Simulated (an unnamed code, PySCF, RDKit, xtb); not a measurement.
# C5H4FNO2: ranking a sample of isomers

Which of a sample of isomers of C5H4FNO2 is the most stable in the gas at 298.15 K, and what are its properties? The sample is small against all isomers, and the most stable one of this formula need not be in it.

Plan: many cheap relaxations first (GFN2-xTB), then density-functional screening, relaxation at B3LYP-D3(BJ)/def2-SVP, vibrations (at GFN2-xTB) and a final energy. The numbers are computed, not measured.

## Step 1: Candidates

Isomers were taken from a list of plausible structures; this is a sample, not all of them. That gives 14 candidates.

```tsv
label	SMILES	spin
c067	O=COc1ccc(F)[nH]1	singlet
c099	CO[C@H](C#N)C(F)=C=O	singlet
c104	N#C[C@H](C=C=O)OCF	singlet
c155	CC(=O)c1cc(F)on1	singlet
c184	Nc1occc(=O)c1F	singlet
c265	CC(=O)c1ocnc1F	singlet
c269	O=CN/C=C1\OC=C1F	singlet
c314	[O-][n+]1ccc(O)c(F)c1	singlet
c369	CC(=O)c1cnoc1F	singlet
c472	N#CC1=COCO[C@@H]1F	singlet
c508	N#C[C@@H]1COC(F)=CO1	singlet
c511	Nc1ccc(F)c(=O)o1	singlet
c552	C=COC(=O)[C@H](F)C#N	singlet
c899	N#C/C=C(/F)CC(=O)O	singlet
```

Candidates are built by distance geometry, with a force field where one applies, in up to four conformers (letters a to d).

**Question.** With final energies at CCSD(T)/def2-SVP + MP2/def2-TZVPP - MP2/def2-SVP, which structure will this search put lowest in free energy, and by what margin?

| quantity | value |
| --- | --- |
| lowest structure found | Nc1ccc(F)c(=O)o1, singlet |
| next finalist | CC(=O)c1ocnc1F, singlet, 5.3 kcal/mol higher in G |
| share at equilibrium, among the finalists | 100.0 % |
| dipole moment (PBE0/def2-SVPD) | 6.73 D |
| HOMO energy (PBE0/def2-SVPD) | -6.24 eV |
| LUMO energy (PBE0/def2-SVPD) | -1.52 eV |
| HOMO–LUMO gap (PBE0/def2-SVPD) | 4.72 eV |
| lowest excitation (TD-PBE0/def2-SVPD) | 4.10 eV (f = 0.209) |
| lowest triplet excitation, same level, Tamm-Dancoff | 2.64 eV |
| vertical ionisation energy | 8.09 eV |
| vertical electron affinity | -0.31 eV (unbound: the value depends on the basis) |
| vertical triplet less singlet | +2.66 eV |

`Nc1ccc(F)c(=O)o1` comes out lowest. Among the finalists first place is clear (5.3 kcal/mol); structures outside the list aren't covered. r2SCAN-D4/def2-SVP, B3LYP-D3(BJ)/def2-SVP, HF/def2-SVP and MP2/def2-SVP already put its bonding pattern lowest among the structures in one piece; GFN2-xTB favours the singlet O=COc1ccc(F)[nH]1; HF/STO-3G favours the singlet N#CC1=COCO[C@@H]1F (c472a, not a finalist). Lowest found is not proven lowest: the search is finite, and each finalist counts with one conformer. Only 14 drawn patterns were tried, so whole families of isomers are missing, and the result ranks this sample alone. The lowest isomer need not be the one that is made and kept in a bottle, which depends on barriers.
